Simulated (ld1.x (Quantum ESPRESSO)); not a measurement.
**Pseudopotential generation for oxygen: RRKJ, PBE**

Do these settings give a usable potential? It is generated, then checked for transferability, scattering, ghosts and hardness.

Program: ld1.x (Quantum ESPRESSO) 7.5. Reference atom: PBE, scalar-relativistic, spherical and spin-unpolarised. All values are calculated.

**1. Starting point**

Typed settings, in words:

```json
{
 "element": "oxygen (O, Z = 8)",
 "type": "norm-conserving RRKJ (Kleinman–Bylander form)",
 "frozen core": "[He]",
 "valence charge": "6",
 "reference configuration": "2s2 2p4",
 "partial waves": "2s (bound): rc 0.65 bohr; 2p (bound): rc 1.40 bohr; 3d channel at -0.15 Ry: rc 1.55 bohr",
 "local potential": "all-electron potential smoothed inside 1.10 bohr (lloc = -1)",
 "core correction": "a·sin(br)/r model core, default radius (core density twice the valence density)"
}
```

**2. The generation run**

File O.in:

```
 &input
   title='O', zed=8., rel=1, dft='PBE', iswitch=3,
   config='[He] 2s2 2p4 3d-2',
   nld=3, rlderiv=1.70, eminld=-4.0, emaxld=5.0, deld=0.02
 /
 &inputp
   pseudotype=2, tm=.false., lloc=-1, rcloc=1.10,
   nlcc=.true.,
   file_pseudopw='O.UPF', file_wfcaegen='ae.wfc', file_wfcncgen='nc.wfc', file_beta='beta', file_chi='chi'
 /
3
2S  1  0   2.00   0.00  0.65  0.65  0.0
2P  2  1   4.00   0.00  1.40  1.40  0.0
3D  3  2  -2.00  -0.15  1.55  1.55  0.0
 &test
   configts(1)='2s2 2p4'
 /
```

On the command line:

```bash
$ ld1.x < O.in > O.out
```

Output in O.out (without the banner and most projector matrices):

```text
     Program LD1 v.7.5
     --------------------------- All-electron run ----------------------------

     O
     scalar relativistic calculation

     atomic number is  8.00
     dft =PBE   lsd =0 sic =0 latt =0  beta=0.20 tr2=1.0E-14
     Exchange-correlation= PBE
                           (   1   4   3   4   0   0   0)
     mesh =1095 r(mesh) =  99.04343 a.u. xmin = -7.00 dx = 0.01250
     1 Ry =  13.60569312 eV, c = 137.03599908

     n l     nl                  e(Ry)          e(Ha)          e(eV)
     1 0     1S 1( 2.00)       -37.8295       -18.9148      -514.6969
     2 0     2S 1( 2.00)        -1.7611        -0.8806       -23.9616
     2 1     2P 1( 4.00)        -0.6637        -0.3319        -9.0308

     final scf error:  9.7E-15 reached in  23 iterations

     Etot =    -150.004152 Ry,     -75.002076 Ha,   -2040.910458 eV

     Ekin =     149.791567 Ry,      74.895784 Ha,    2038.018097 eV
     Encl =    -356.113718 Ry,    -178.056859 Ha,   -4845.173959 eV
     Eh   =      72.868749 Ry,      36.434374 Ha,     991.429835 eV
     Exc  =     -16.550750 Ry,      -8.275375 Ha,    -225.184431 eV

     normalization and overlap integrals

     s(1S/1S) =  1.000000  <r> =   0.1995  <r2> =    0.0538  r(max) =   0.1298
     s(2S/2S) =  1.000000  <r> =   1.1394  <r2> =    1.5805  r(max) =   0.8677
     s(2P/2P) =  1.000000  <r> =   1.2657  <r2> =    2.1375  r(max) =   0.8151

     ------------------------ End of All-electron run ------------------------

     --------------------- Generating NC pseudopotential ---------------------

      Generating local potential from pseudized AE potential:
      Matching radius rcloc =   1.1000

      Local pseudo, rcloc= 1.100 Estimated cut-off energy=    20.26 Ry

      Computing core charge for nlcc:

       r > 0.34 : true rho core
       r < 0.34 : rho core = a sin(br)/r    a=  12.52  b=   7.54

      Integrated core pseudo-charge :   0.83

      Wfc   2S  rcut= 0.651  Estimated cut-off energy=      284.03 Ry
      This function has    0 nodes for 0 < r <    0.651

      Wfc   2P  rcut= 1.413  Estimated cut-off energy=       88.65 Ry
      This function has    0 nodes for 0 < r <    1.413

      Wfc   3D  rcut= 1.561  Estimated cut-off energy=       90.35 Ry
      This function has    0 nodes for 0 < r <    1.561

     ------------------- End of pseudopotential generation -------------------

     [... the all-electron block is printed once more ...]


     Computing logarithmic derivative in   1.69355
     Computing logarithmic derivative in   1.69355
     Computing the partial wave expansion
     R is outside the sphere for l=    0 j= 0.00
     R is outside the sphere for l=    1 j= 0.00
     R is outside the sphere for l=    2 j= 0.00

     ---------------------- Testing the pseudopotential ----------------------

     O
     scalar relativistic calculation

     atomic number is  8.00   valence charge is  6.00
     dft =PBE   lsd =0 sic =0 latt =0  beta=0.20 tr2=1.0E-14
     mesh =1095 r(mesh) =  99.04343 xmin = -7.00 dx = 0.01250

     n l     nl             e AE (Ry)        e PS (Ry)    De AE-PS (Ry)
     1 0     2S   1( 2.00)       -1.76114       -1.76116        0.00002
     2 1     2P   1( 4.00)       -0.66375       -0.66375        0.00000

     eps = 7.1E-17  iter =  4

     Etot =    -150.004152 Ry,     -75.002076 Ha,   -2040.910458 eV
     Etotps =   -33.427079 Ry,     -16.713540 Ha,    -454.798582 eV

     Ekin =      20.914917 Ry,      10.457458 Ha,     284.561938 eV
     Encl =     -70.030512 Ry,     -35.015256 Ha,    -952.813652 eV
     Ehrt =      27.054749 Ry,      13.527375 Ha,     368.098618 eV
     Ecxc =      -8.723454 Ry,      -4.361727 Ha,    -118.688636 eV
     (Ecc =      -2.004815 Ry,      -1.002407 Ha,     -27.276892 eV)
     Epseu=      -2.642780 Ry,      -1.321390 Ha,     -35.956848 eV

     ---------------------- End of pseudopotential test ----------------------
```

Run time: 0.94 s. Hardware: 1 thread of Neoverse-V1, shared host. This counts the later configuration tests of the new file too.

Partial waves on a coarse radial grid (AE all-electron, PS pseudo):

```csv
r (bohr),2s AE,2s PS
0.078,-0.4052,0.0715
0.155,-0.3602,0.1474
0.232,-0.1460,0.2344
0.310,0.1137,0.3394
0.388,0.3571,0.4621
0.465,0.5586,0.5938
0.542,0.7155,0.7217
0.620,0.8301,0.8302
0.698,0.9051,0.9051
0.775,0.9468,0.9468
0.852,0.9624,0.9624
0.930,0.9579,0.9579
1.008,0.9379,0.9379
1.085,0.9071,0.9071
1.162,0.8688,0.8688
1.240,0.8250,0.8250
1.318,0.7782,0.7782
1.395,0.7307,0.7307
1.472,0.6830,0.6830
1.550,0.6355,0.6355
1.628,0.5893,0.5893
1.705,0.5456,0.5456
1.782,0.5039,0.5039
1.860,0.4640,0.4640
1.938,0.4264,0.4264
2.015,0.3918,0.3918
```

**3. Testing the new file in other configurations**

File O.test.in:

```
 &input
   title='O', zed=8., rel=1, dft='PBE', iswitch=2,
   config='[He] 2s2 2p4 3d-2'
 /
 &test
   file_pseudo='O.UPF', nconf=8,
   configts(1)='2s2 2p4',
   configts(2)='2s2 2p3',
   configts(3)='2s2 2p2',
   configts(4)='2s2 2p1',
   configts(5)='2s1 2p4',
   configts(6)='2s2 2p4.3',
   configts(7)='2s1 2p5',
   configts(8)='2s0 2p6'
 /
```

On the command line:

```bash
$ ld1.x < O.test.in > O.test.out
```

O.test.out, the pseudopotential blocks:

```text
     ---------------------- Testing the pseudopotential ----------------------

     O
     scalar relativistic calculation

     atomic number is  8.00   valence charge is  6.00
     dft =PBE   lsd =0 sic =0 latt =0  beta=0.20 tr2=1.0E-14
     mesh =1095 r(mesh) =  99.04343 xmin = -7.00 dx = 0.01250

     n l     nl             e AE (Ry)        e PS (Ry)    De AE-PS (Ry)
     1 0     2S   1( 2.00)       -1.76114       -1.76116        0.00002
     2 1     2P   1( 4.00)       -0.66375       -0.66375        0.00000

     eps = 8.5E-15  iter = 14

     Etot =    -150.004152 Ry,     -75.002076 Ha,   -2040.910457 eV
     Etotps =   -33.427079 Ry,     -16.713540 Ha,    -454.798582 eV

     Ekin =      20.914917 Ry,      10.457458 Ha,     284.561941 eV
     Encl =     -70.030512 Ry,     -35.015256 Ha,    -952.813657 eV
     Ehrt =      27.054750 Ry,      13.527375 Ha,     368.098620 eV
     Ecxc =      -8.723454 Ry,      -4.361727 Ha,    -118.688637 eV
     (Ecc =      -2.004815 Ry,      -1.002407 Ha,     -27.276892 eV)
     Epseu=      -2.642780 Ry,      -1.321390 Ha,     -35.956849 eV

     ---------------------- End of pseudopotential test ----------------------

     ---------------------- Testing the pseudopotential ----------------------

     O
     [...]
     n l     nl             e AE (Ry)        e PS (Ry)    De AE-PS (Ry)
     1 0     2S   1( 2.00)       -2.91523       -2.91677        0.00154
     2 1     2P   1( 3.00)       -1.79705       -1.79351       -0.00354

     eps = 5.7E-15  iter = 10

     Etot =    -148.796508 Ry,     -74.398254 Ha,   -2024.479622 eV
     Etotps =   -32.220475 Ry,     -16.110237 Ha,    -438.381893 eV
     dEtot_ae =       1.207644 Ry
     dEtot_ps =       1.206604 Ry,   Delta E=       0.001040 Ry

     [...]
     ---------------------- End of pseudopotential test ----------------------

     ---------------------- Testing the pseudopotential ----------------------

     O
     [...]
     n l     nl             e AE (Ry)        e PS (Ry)    De AE-PS (Ry)
     1 0     2S   1( 2.00)       -4.28836       -4.28551       -0.00285
     2 1     2P   1( 2.00)       -3.17823       -3.15676       -0.02148  !

     eps = 2.4E-15  iter =  9

     Etot =    -146.327963 Ry,     -73.163981 Ha,   -1990.893355 eV
     Etotps =   -29.762572 Ry,     -14.881286 Ha,    -404.940427 eV
     dEtot_ae =       3.676189 Ry
     dEtot_ps =       3.664507 Ry,   Delta E=       0.011682 Ry

     [...]
     ---------------------- End of pseudopotential test ----------------------

     ---------------------- Testing the pseudopotential ----------------------

     O
     [...]
     n l     nl             e AE (Ry)        e PS (Ry)    De AE-PS (Ry)
     1 0     2S   1( 2.00)       -5.84242       -5.81958       -0.02284  !
     2 1     2P   1( 1.00)       -4.77428       -4.70505       -0.06923  !

     eps = 1.0E-14  iter =  8

     Etot =    -142.368669 Ry,     -71.184335 Ha,   -1937.024424 eV
     Etotps =   -25.845282 Ry,     -12.922641 Ha,    -351.642973 eV
     dEtot_ae =       7.635483 Ry
     dEtot_ps =       7.581797 Ry,   Delta E=       0.053685 Ry

     [...]
     ---------------------- End of pseudopotential test ----------------------

     ---------------------- Testing the pseudopotential ----------------------

     O
     [...]
     n l     nl             e AE (Ry)        e PS (Ry)    De AE-PS (Ry)
     1 0     2S   1( 1.00)       -2.92540       -2.93232        0.00692  !
     2 1     2P   1( 4.00)       -1.80506       -1.80919        0.00413

     eps = 3.6E-16  iter = 12

     Etot =    -147.677224 Ry,     -73.838612 Ha,   -2009.250990 eV
     Etotps =   -31.097271 Ry,     -15.548635 Ha,    -423.099925 eV
     dEtot_ae =       2.326928 Ry
     dEtot_ps =       2.329808 Ry,   Delta E=      -0.002880 Ry

     [...]
     ---------------------- End of pseudopotential test ----------------------

     ---------------------- Testing the pseudopotential ----------------------

     O
     [...]
     n l     nl             e AE (Ry)        e PS (Ry)    De AE-PS (Ry)
     1 0     2S   1( 2.00)       -1.46858       -1.46803       -0.00055
     2 1     2P   1( 4.30)       -0.38148       -0.38148       -0.00001

     eps = 9.1E-15  iter = 17

     Etot =    -150.160161 Ry,     -75.080080 Ha,   -2043.033064 eV
     Etotps =   -33.583104 Ry,     -16.791552 Ha,    -456.921414 eV
     dEtot_ae =      -0.156009 Ry
     dEtot_ps =      -0.156025 Ry,   Delta E=       0.000017 Ry

     [...]
     ---------------------- End of pseudopotential test ----------------------

     ---------------------- Testing the pseudopotential ----------------------

     O
     [...]
     n l     nl             e AE (Ry)        e PS (Ry)    De AE-PS (Ry)
     1 0     2S   1( 1.00)       -1.79485       -1.79573        0.00088
     2 1     2P   1( 5.00)       -0.69467       -0.69677        0.00209

     eps = 9.4E-15  iter = 25

     Etot =    -148.905333 Ry,     -74.452667 Ha,   -2025.960272 eV
     Etotps =   -32.328859 Ry,     -16.164430 Ha,    -439.856540 eV
     dEtot_ae =       1.098818 Ry
     dEtot_ps =       1.098220 Ry,   Delta E=       0.000599 Ry

     [...]
     ---------------------- End of pseudopotential test ----------------------

     ---------------------- Testing the pseudopotential ----------------------

     O
     [...]
     n l     nl             e AE (Ry)        e PS (Ry)    De AE-PS (Ry)
     1 0     2S   1( 0.00)       -1.82640       -1.82743        0.00102
     2 1     2P   1( 6.00)       -0.72363       -0.72721        0.00358

     eps = 2.5E-15  iter = 18

     Etot =    -147.803835 Ry,     -73.901918 Ha,   -2010.973626 eV
     Etotps =   -31.229245 Ry,     -15.614623 Ha,    -424.895526 eV
     dEtot_ae =       2.200316 Ry
     dEtot_ps =       2.197834 Ry,   Delta E=       0.002482 Ry

     [...]
     ---------------------- End of pseudopotential test ----------------------
```

The tests as a table, with energies relative to 2s2 2p4.

| valence configuration | charge | ΔE all-electron (eV) | error AE − PS (meV) |
| --- | --- | --- | --- |
| 2s2 2p3 | +1 | 16.431 | +14 |
| 2s2 2p2 | +2 | 50.017 | +159 |
| 2s2 2p1 | +3 | 103.886 | +730 |
| 2s1 2p4 | +1 | 31.659 | -39 |
| 2s2 2p4.3 | -0.3 | -2.123 | +0.2 |
| 2s1 2p5 | 0 | 14.950 | +8.1 |
| 2s0 2p6 | 0 | 29.937 | +34 |

**4. Does it scatter like the atom?**

Taken from the files of the generation run. The phase is arctan(r·u′/u) with u = r·R, unwrapped, with energies in Ry. A pole is an energy at which the radial function vanishes at the test radius. The pseudo phase is shifted by a multiple of π to meet the all-electron one at the reference energy. Levels narrower than the energy grid can be missing from the poles. The last column is the largest difference on the grid between −1 and +1 Ry.

```tsv
channel	radius (bohr)	reference (Ry)	poles AE	poles PS	window around the reference with phases within 0.05 rad (Ry)	largest difference near zero (rad)
s	1.69	-1.76	-0.67	-0.68	the whole range	0.001
p	1.69	-0.66	0.39	0.41	below 3.5	0.004
d	1.69	-0.15	none	none	the whole range	0.000
```

Phases (rad) along the scan:

```
E (Ry)    p AE    p PS    d AE    d PS
 -4.00   1.246   1.246   1.319   1.319
 -3.52   1.215   1.216   1.308   1.308
 -3.04   1.174   1.175   1.295   1.295
 -2.56   1.113   1.114   1.281   1.281
 -2.08   1.009   1.011   1.264   1.264
 -1.60   0.795   0.797   1.244   1.244
 -1.12   0.194   0.196   1.220   1.220
 -0.64  -0.885  -0.885   1.190   1.190
 -0.16  -1.364  -1.363   1.153   1.153
  0.32  -1.552  -1.549   1.105   1.105
  0.80  -1.656  -1.652   1.040   1.040
  1.28  -1.730  -1.724   0.948   0.949
  1.76  -1.795  -1.786   0.811   0.811
  2.24  -1.860  -1.846   0.591   0.594
  2.72  -1.935  -1.913   0.237   0.243
  3.20  -2.030  -1.994  -0.248  -0.237
  3.68  -2.166  -2.102  -0.696  -0.684
  4.16  -2.377  -2.261  -0.994  -0.984
  4.64  -2.729  -2.509  -1.179  -1.170
```

**5. Plane-wave convergence, by spherical Bessel functions**

This step uses the generator's waves and projectors in a separate script. Basis: spherical Bessel functions vanishing at 20 bohr, q² up to the cutoff; potential fixed at the reference.

All-electron valence levels (Ry): 2s -1.7611, 2p -0.6637. The lowest levels of each channel (Ry) by cutoff; the last column sums, over occupied levels, occupation times the distance from the level at 400 Ry. A positive value at high cutoff is not a bound level.

| cutoff (Ry) | s #1 | p #1 | d #1 | f #1 | Σ f·Δε (mRy) |
| --- | --- | --- | --- | --- | --- |
| 8 | -1.5598 | -0.0641 | 0.0792 | 0.1206 | 2801.1 |
| 21 | -1.5983 | -0.3628 | 0.0792 | 0.1206 | 1529.5 |
| 45 | -1.7186 | -0.6483 | 0.0792 | 0.1206 | 147.2 |
| 80 | -1.7571 | -0.6637 | 0.0792 | 0.1206 | 8.3 |
| 140 | -1.7591 | -0.6638 | 0.0792 | 0.1206 | 4.1 |
| 200 | -1.7610 | -0.6638 | 0.0792 | 0.1206 | 0.4 |
| 260 | -1.7611 | -0.6638 | 0.0792 | 0.1206 | 0.1 |
| 400 | -1.7612 | -0.6638 | 0.0792 | 0.1206 | 0.0 |

The sum stays within 10 mRy from 80 Ry and within 1 mRy from 200 Ry. The sum leaves out empty levels, which can need more. Ghost test: no level below the all-electron spectrum of its channel (s, p, d, f tested).

**6. Results**

| quantity | value |
| --- | --- |
| cutoffs for 10 and 1 mRy, occupied levels | 80 Ry and 200 Ry |
| bound ghosts | none found |
| largest test error (AE − PS) | +730 meV, for 2s2 2p1 |
| largest phase difference near zero energy, channels read | 0.004 rad |

The worst unpolarised test, 2s2 2p1, is off by 730 meV on 103.9 eV; by total energies transferability rates as poor. That test lies far up in energy; among those under 40 eV, nearer to bonding, the largest error is 39 meV. By its cutoff, 80 Ry for the looser tolerance, it is hard. The slowest occupied level is 2s: taken alone it needs 180 Ry to come within 1 mRy, against 70 Ry for 2p. No bound ghost shows below the valence levels. Near zero energy the phases of the channels with partial waves agree within 0.004 rad. These are tests on the free atom; a crystal test is still owed.
